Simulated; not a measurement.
# ThGe2 (AlB2 type): the equilibrium volume

Aim: the volume at which the pressure of ThGe2 (AlB2 type) vanishes. The start comes from a prototype table, not from a measured structure.

Computed with an electronic-structure code (DFT PBEsol, scalar-relativistic, plane waves, PAW, unless a step's input says otherwise).

## (1) The system as given

Symmetry: P6/mmm, No. 191, hexagonal system. The conventional cell has a = 4.458 Å, b = 4.458 Å, c = 4.827 Å, α = 90.00°, β = 90.00°, γ = 120.00°. Th (site symmetry 6/mmm) is surrounded by 12 Ge at 3.53 Å. Ge (site symmetry -6m2) is surrounded by 3 Ge at 2.57 Å.

Coordinates:

```cif
data_structure
_symmetry_space_group_name_H-M 'P 1'
_symmetry_Int_Tables_number 1
_cell_length_a 4.4577
_cell_length_b 4.4577
_cell_length_c 4.8266
_cell_angle_alpha 90.000
_cell_angle_beta 90.000
_cell_angle_gamma 120.000
_cell_volume 83.06
loop_
_atom_site_label
_atom_site_type_symbol
_atom_site_fract_x
_atom_site_fract_y
_atom_site_fract_z
_atom_site_occupancy
Th1 Th 0.00000 0.00000 0.00000 1
Ge1 Ge 0.33333 0.66667 0.50000 1
Ge2 Ge 0.66667 0.33333 0.50000 1
```

## (2) The first run (PBEsol, 6×6×4 mesh)

input.yaml reads:

```yaml
crystal:
  lattice:
    - [4.4576691754, 0.0, 0.0]
    - [-2.2288345876, 3.8604547475, 0.0]
    - [0.0, 0.0, 4.8265950735]
  atoms:
    - { symbol: Th, position: [0.0, 0.0, 0.0] }
    - { symbol: Ge, position: [0.3333333333, 0.6666666667, 0.5] }
    - { symbol: Ge, position: [0.6666666667, 0.3333333333, 0.5] }
basis:
  ecutwfc: 420
  ecutrho_ratio: 4
kpoints:
  mp_grid: { grid: [6, 6, 4] }
hamiltonian:
  xc: pbesol
scf:
  occupations: { method: gaussian, width: 0.05 }
output:
  forces: true
  stress: true
  eigenvalues: true
```

Launch:

```bash
> dft run input.yaml --threads 4 --pin off --max-ram 8192MiB --backend cpu --events-out ev --progress --plain --runs-dir out
```

Standard output, shortened:

```text
Warning: RAYON_NUM_THREADS=4 ignored (pool sized by the plan → 4); use --threads N
[...]
Pseudopotentials: kind: paw
Pseudopotential: Th, paw, valence charge 12, recommended cutoff 420 eV (normal), Th.paw
Pseudopotential: Ge, paw, valence charge 14, recommended cutoff 420 eV (normal), Ge.paw
Functional definition: PBEsol
[...]
Crystal: 3 atoms, lattice volume = 83.059 Å³
Basis set: ecut = 420 eV, 1619 PW (Γ), exchange–correlation on 60×60×72 points (8 copies of the dense FFT grid, shifted against one another)
Bands: 24, of which v1, the nominal top of the filled ones, is band 20 counted from 1 (19 counted from 0)
Symmetry: 24 space group operations
Space group: P6/mmm (ITA 191), of the structure as read, at distance tolerance 4.4e-5 Å
[...]
SCF iter   7: F=-21563.638609 eV  HF=-21563.638609 eV  |F-HF|=2.56e-8  |Δ(HF+E_count)|=   6.57e-7  Δρ=6.73e-6  dr2=2.52e-8  ethr=2.50e-10  ⟨swp⟩=4.6  Hψ=2565  notcnv=0
[...]
SCF converged after 7 iterations
Free energy (F): -21563.638609 eV
[...]
E sigma→0 (E₀):  -21563.635116 eV
Entropy (-TS):   -0.006985 eV (-2.328 meV/atom)
Fermi energy:    10.790143 eV
[...]
--- Forces (eV/Å), atoms counted from 1 ---
  atom   1  Th     0.00000000     0.00000000     0.00000000
  atom   2  Ge    -0.00000000     0.00000000     0.00000000
  atom   3  Ge     0.00000000    -0.00000000     0.00000000
[...]
--- Stress (GPa, compression-positive) ---
       -8.613431      -0.000000       0.000000
        0.000000      -8.613431       0.000000
        0.000000       0.000000     -18.747054
  P = ⅓ Tr σ = -11.9913 GPa (-119.913 kbar)
--- Band table (eV; the first three rows and the last of 21) ---
[... band rows left out ...]
[...]
```

Run time: 0.67 s. Hardware: 4 threads of Intel Xeon Platinum 8559C (Emerald Rapids), shared host; peak memory 0.48 GiB.

In short: volume 27.686 Å³/atom, pressure -11.99 GPa, metallic.

## (3) Shape and atoms relaxed at this volume (PBEsol, 6×6×4 mesh)

input.yaml, as its differences from that of step 2:

```diff
@@ -2,4 +2,4 @@
   lattice:
-    - [4.4576691754, 0.0, 0.0]
-    - [-2.2288345876, 3.8604547475, 0.0]
+    - [4.4576691754, -1.0e-10, 0.0]
+    - [-2.2288345876, 3.8604547476, 0.0]
     - [0.0, 0.0, 4.8265950735]
@@ -22 +22,5 @@
   eigenvalues: true
+relax:
+  f_tol: 0.04
+  max_steps: 40
+  cell: { stress_tol: 0.4, fix: [volume] }
```

Launch:

```bash
> dft run input.yaml --threads 4 --pin off --max-ram 8192MiB --backend cpu --events-out ev --progress --plain --runs-dir out
```

Standard output:

```text
Warning: RAYON_NUM_THREADS=4 ignored (pool sized by the plan → 4); use --threads N
Engine: dft, x86_64-unknown-linux-gnu
[... 4 set-up lines as earlier in the session ...]
  exchange = pbesol_x
  correlation = pbesol_c
Crystal: 3 atoms, lattice volume = 83.059 Å³
Basis set: ecut = 420 eV, 1619 PW (Γ), exchange–correlation on 60×60×72 points (8 copies of the dense FFT grid, shifted against one another)
Bands: 24, of which v1, the nominal top of the filled ones, is band 20 counted from 1 (19 counted from 0)
[... 2 set-up lines as earlier in the session ...]
k-points: 21 of 144
Non-local potential: Th, projectors of the file, l = 0: 3, l = 1: 2, l = 2: 2, l = 3: 3
Non-local potential: Ge, projectors of the file, l = 0: 2, l = 1: 2, l = 2: 3, l = 3: 1
PAW form: soft (Blöchl's): semilocal exchange-correlation on the pseudo side does not see the compensation charge
PAW frozen core: Th, regenerated for the run's functional, and the local potential with it (the file was generated under x = pbe(κ = 0.804, μ = 0.2195149727645171), c = pbe(β = 0.06672455060314922))
PAW frozen core: Ge, regenerated for the run's functional, and the local potential with it (the file was generated under x = pbe(κ = 0.804, μ = 0.2195149727645171), c = pbe(β = 0.06672455060314922))
PAW one-centre angular grid: Th, 590 points (default); XC on 64 Gauss nodes
PAW one-centre angular grid: Ge, 590 points (default); XC on 64 Gauss nodes
Initial density: superposition of atomic densities (neutral atoms: chi_scale 0, normalization atom), corrected by the library's trained network
Initial wavefunctions: pseudopotential atomic-orbital guess
Functional: x = pbesol(κ = 0.804, μ = 0.12345679012345678), c = pbesol(β = 0.046)
SCF iter   1: F=—  HF=-21563.644307 eV  |F-HF|=—  |Δ(HF+E_count)|=         —  Δρ=3.26e-3  dr2=2.44e-2  ethr=1.77e-3  ⟨swp⟩=4.7  Hψ=1949  notcnv=0
preconditioner: auto → Kerker (q_TF=auto, 2.415 Å⁻¹)  [metal: Δε(μ)=0.045 eV  Ē_g=18.018 eV  σ=0.050 eV  W_gap=0.41  n_scr=20 (ndim 8)  ℏωp=25.1 eV  f_vac=0.000  D(μ)=3.91/eV (n_scr^D=28)]
SCF iter   2: F=—  HF=-21563.639798 eV  |F-HF|=—  |Δ(HF+E_count)|=   4.51e-3  Δρ=1.72e-3  dr2=5.88e-3  ethr=6.10e-5  ⟨swp⟩=2.1  Hψ=745  notcnv=0  defer=3
SCF iter   3: F=—  HF=-21563.638838 eV  |F-HF|=—  |Δ(HF+E_count)|=   9.60e-4  Δρ=5.90e-4  dr2=5.46e-4  ethr=1.47e-5  ⟨swp⟩=3.0  Hψ=914  notcnv=0  defer=3
SCF iter   4: F=—  HF=-21563.638735 eV  |F-HF|=—  |Δ(HF+E_count)|=   1.03e-4  Δρ=2.95e-4  dr2=1.13e-4  ethr=1.37e-6  ⟨swp⟩=2.0  Hψ=898  notcnv=0  defer=3
SCF iter   5: F=—  HF=-21563.638652 eV  |F-HF|=—  |Δ(HF+E_count)|=   8.30e-5  Δρ=1.08e-4  dr2=1.63e-5  ethr=2.83e-7  ⟨swp⟩=2.0  Hψ=899  notcnv=0  defer=3
SCF iter   6: F=—  HF=-21563.638609 eV  |F-HF|=—  |Δ(HF+E_count)|=   4.23e-5  Δρ=4.27e-5  dr2=1.55e-6  ethr=4.07e-8  ⟨swp⟩=2.0  Hψ=905  notcnv=0  defer=3
SCF iter   7: F=-21563.638609 eV  HF=-21563.638609 eV  |F-HF|=2.55e-8  |Δ(HF+E_count)|=   6.60e-7  Δρ=6.73e-6  dr2=2.52e-8  ethr=2.50e-10  ⟨swp⟩=4.6  Hψ=2566  notcnv=0
SCF 1 converged in 7 iterations: F = -21563.638609 eV  dr2 = 2.52e-8
relax step   1: F+E_penalty+E_count = -21563.63860877 eV  Δ(F+E_penalty+E_count) = +0.000e0 eV  max|allowed force component| = 3.207e-16 eV/Å  Δτ_max = 0.0000 Å  P = -11.991 GPa  Ω = 83.059 Å³  fix = [volume]  reactions: volume -11.991 GPa  (7 SCF iters, dr2 threshold 1.00e-7 eV, accepted)
[... 13 lines left out ...]
relax step   2: F+E_penalty+E_count = -21563.86695263 eV  Δ(F+E_penalty+E_count) = -2.283e-1 eV  max|allowed force component| = 2.097e-16 eV/Å  Δτ_max = 0.0000 Å  P = -12.409 GPa  Ω = 83.059 Å³  energy of the carried Pulay correction = +2.595e-5 eV  fix = [volume]  reactions: volume -12.409 GPa  (6 SCF iters, dr2 threshold 3.00e-7 eV, accepted)
[... 11 lines left out ...]
relax step   3: F+E_penalty+E_count = -21563.97055694 eV  Δ(F+E_penalty+E_count) = -1.036e-1 eV  max|allowed force component| = 8.635e-17 eV/Å  Δτ_max = 0.0000 Å  P = -12.815 GPa  Ω = 83.059 Å³  energy of the carried Pulay correction = +5.136e-5 eV  fix = [volume]  reactions: volume -12.815 GPa  (6 SCF iters, dr2 threshold 3.00e-7 eV, accepted)
[... 7 lines left out ...]
relax step   4: F+E_penalty+E_count = -21563.97168888 eV  Δ(F+E_penalty+E_count) = -1.132e-3 eV  max|allowed force component| = 4.441e-16 eV/Å  Δτ_max = 0.0000 Å  P = -12.832 GPa  Ω = 83.059 Å³  energy of the carried Pulay correction = +5.344e-5 eV  fix = [volume]  reactions: volume -12.832 GPa  (4 SCF iters, dr2 threshold 3.00e-7 eV, accepted)
[... 10 lines left out ...]
relax step   5: F+E_penalty+E_count = -21563.97210380 eV  Δ(F+E_penalty+E_count) = -4.149e-4 eV  max|allowed force component| = 4.071e-16 eV/Å  Δτ_max = 0.0000 Å  P = -12.807 GPa  Ω = 83.059 Å³  fix = [volume]  reactions: volume -12.807 GPa  stress off target by 1.65e-1 GPa on what of the cell is left free  SCF on the basis re-selected at this cell (its energy is not comparable with the rows above)  (5 SCF iters)
basis re-selected at this cell: Δ(F+E_penalty+E_count) = -4.149e-4 eV, ΔP = +0.024 GPa vs the last step (what re-selecting the basis moved, of the pressure what is left beyond the Pulay correction that the steps carried, after the strain that the cell walked since its last selection, with what the two solves' SCF thresholds leave and, on support functions, any second-order correction that the steps lacked; it is no measure of the basis error at this ecutwfc). The dense FFT grid was sized anew with the basis: this SCF ran on 32×32×30 points, the steps before it on 30×30×36, so part of this shift can come from that change (see relax.cell in the input reference). This SCF's stress stands 1.65e-1 GPa from its target on what of the cell is left free (relax.cell.stress_tol is 4.00e-1 GPa) and its largest allowed force component is 4.07e-16 eV/Å (relax.f_tol is 4.00e-2 eV/Å): within both
SCF converged after 5 iterations
Free energy (F): -21563.972104 eV
Harris-Foulkes:  -21563.972104 eV  (|F-HF|=1.86e-10)
Internal energy: -21563.970426 eV  (E = F + TS)
E sigma→0 (E₀):  -21563.971265 eV
Entropy (-TS):   -0.001678 eV (-0.559 meV/atom)
Fermi energy:    10.635524 eV
--- Per-component energies (eV) ---
  E_band       = -297.640797
  E_kinetic    = 437.911596
  E_local      = -5389.546556  (includes V_loc(G=0)·N_el)
  E_nonlocal   = 995.184882
  E_hartree    = 2313.921540
  E_xc         = -532.160474
  E_vxc        = -302.206131  (∫ρ·V_xc dr)
  E_paw        = -15827.938091  (= ΣΔE_a)
  E_vpaw       = -666.828272  (= ΣTr[D̂ρ^β])
  E_aug_tail   = 0.000652  (compensation charges beyond the density's cutoff)
  E_ewald      = -3563.317176
  E_core_change = 1.973201  (= ΣΔE_core)
  E_smearing   = -0.001678  (= −TS)
  E_closure    = 0.000000  (closes the sum)
  Σ components = -21563.972104   (vs F -21563.972104, Δ=0.00e0)
--- Forces (eV/Å), atoms counted from 1 ---
  atom   1  Th     0.00000000    -0.00000000     0.00000000
  atom   2  Ge     0.00000000    -0.00000000     0.00000000
  atom   3  Ge    -0.00000000     0.00000000    -0.00000000
  max |Σ_I F_I| component: 1.11e-16 eV/Å
--- Stress (GPa, compression-positive) ---
      -12.725081      -0.000000       0.000000
       -0.000000     -12.725081       0.000000
        0.000000       0.000000     -12.972138
  P = ⅓ Tr σ = -12.8074 GPa (-128.074 kbar)
--- Band table (eV; the first three rows and the last of 21) ---
  k-point 0: bands = ["-29.9105", "-13.6510", "-13.6510", "-13.5953", "-13.5913", "-13.5913", "-13.5909", "-13.5909", "-13.5400", "-13.5400", "-13.5044", "-7.5926", "-7.5926", "-7.5063", "-0.0988", "6.4044", "7.9639", "7.9639", "9.3313", "9.6156", "11.0758", "11.0758", "11.8404", "11.8404"]
  k-point 1: bands = ["-29.9078", "-13.6510", "-13.6510", "-13.5943", "-13.5914", "-13.5914", "-13.5909", "-13.5909", "-13.5406", "-13.5406", "-13.5034", "-7.6495", "-7.5796", "-7.5796", "0.3096", "6.6202", "7.1601", "8.2603", "8.2603", "10.3308", "10.3308", "10.9225", "11.4449", "11.6176"]
  k-point 2: bands = ["-29.9050", "-13.6509", "-13.6509", "-13.5934", "-13.5918", "-13.5918", "-13.5905", "-13.5905", "-13.5413", "-13.5413", "-13.5025", "-7.7848", "-7.5665", "-7.5665", "0.7865", "5.9382", "6.8853", "8.6740", "8.6740", "9.7761", "9.7761", "10.7627", "11.1228", "11.1228"]
  k-point 20: bands = ["-29.9012", "-13.7089", "-13.6430", "-13.6430", "-13.5986", "-13.5675", "-13.5675", "-13.5332", "-13.5301", "-13.5241", "-13.5241", "-7.7051", "-7.6705", "-7.6705", "2.1989", "2.1989", "7.4500", "8.5928", "8.5928", "11.0862", "11.0862", "11.2517", "11.7854", "12.0490"]
--- Relaxed structure (4 steps of the walk, 4 accepted, 1 SCFs on fresh bases) ---
  F+E_penalty+E_count = -21563.97210380 eV   max|allowed force component| = 4.071e-16 eV/Å   (the final SCF, on the basis selected at the relaxed cell)
  cell:  # Å, volume = 83.0591 Å³
    - [4.695806230564177, -1.1349064379268837e-10, 1.0118403054546056e-28]
    - [-2.347903115183803, 4.066687486974569, -3.6258202635475245e-18]
    - [-3.4088321068007435e-33, -4.533239570355594e-18, 4.349468585252921]
  atoms:
    - { symbol: Th, position: [1.9736581702681824e-34, -2.7715933742385504e-35, -4.636507688359277e-69] }
    - { symbol: Ge, position: [0.33333333333333337, 0.6666666666666667, 0.5000000000000001] }
    - { symbol: Ge, position: [0.6666666666666667, 0.3333333333333333, 0.5000000000000001] }
```

It took 3.5 s on 4 threads of Intel Xeon Platinum 8559C (Emerald Rapids), shared host; peak memory 0.5 GiB.

The steps of the relaxation:

```
step  energy from step 1 (meV/atom)  largest force component (eV/Å)  pressure (GPa)  volume (Å³/atom)
   1                            0.0                           0.000          -11.99            27.686
   2                          -76.1                           0.000          -12.41            27.686
   3                         -110.6                           0.000          -12.81            27.686
   4                         -111.0                           0.000          -12.83            27.686
   5                         -111.2                           0.000          -12.81            27.686
```

Step 1 is the start. Step 5 repeats the geometry before it on a plane-wave basis chosen anew for the final cell, which shifts the energy by -0.1 meV/atom. The run keeps the 24 symmetry operations that it found, so it can't reach a distortion that breaks them.

Read off: volume 27.686 Å³/atom, pressure -12.81 GPa, no gap.

(Continued in part 2 of 4.)
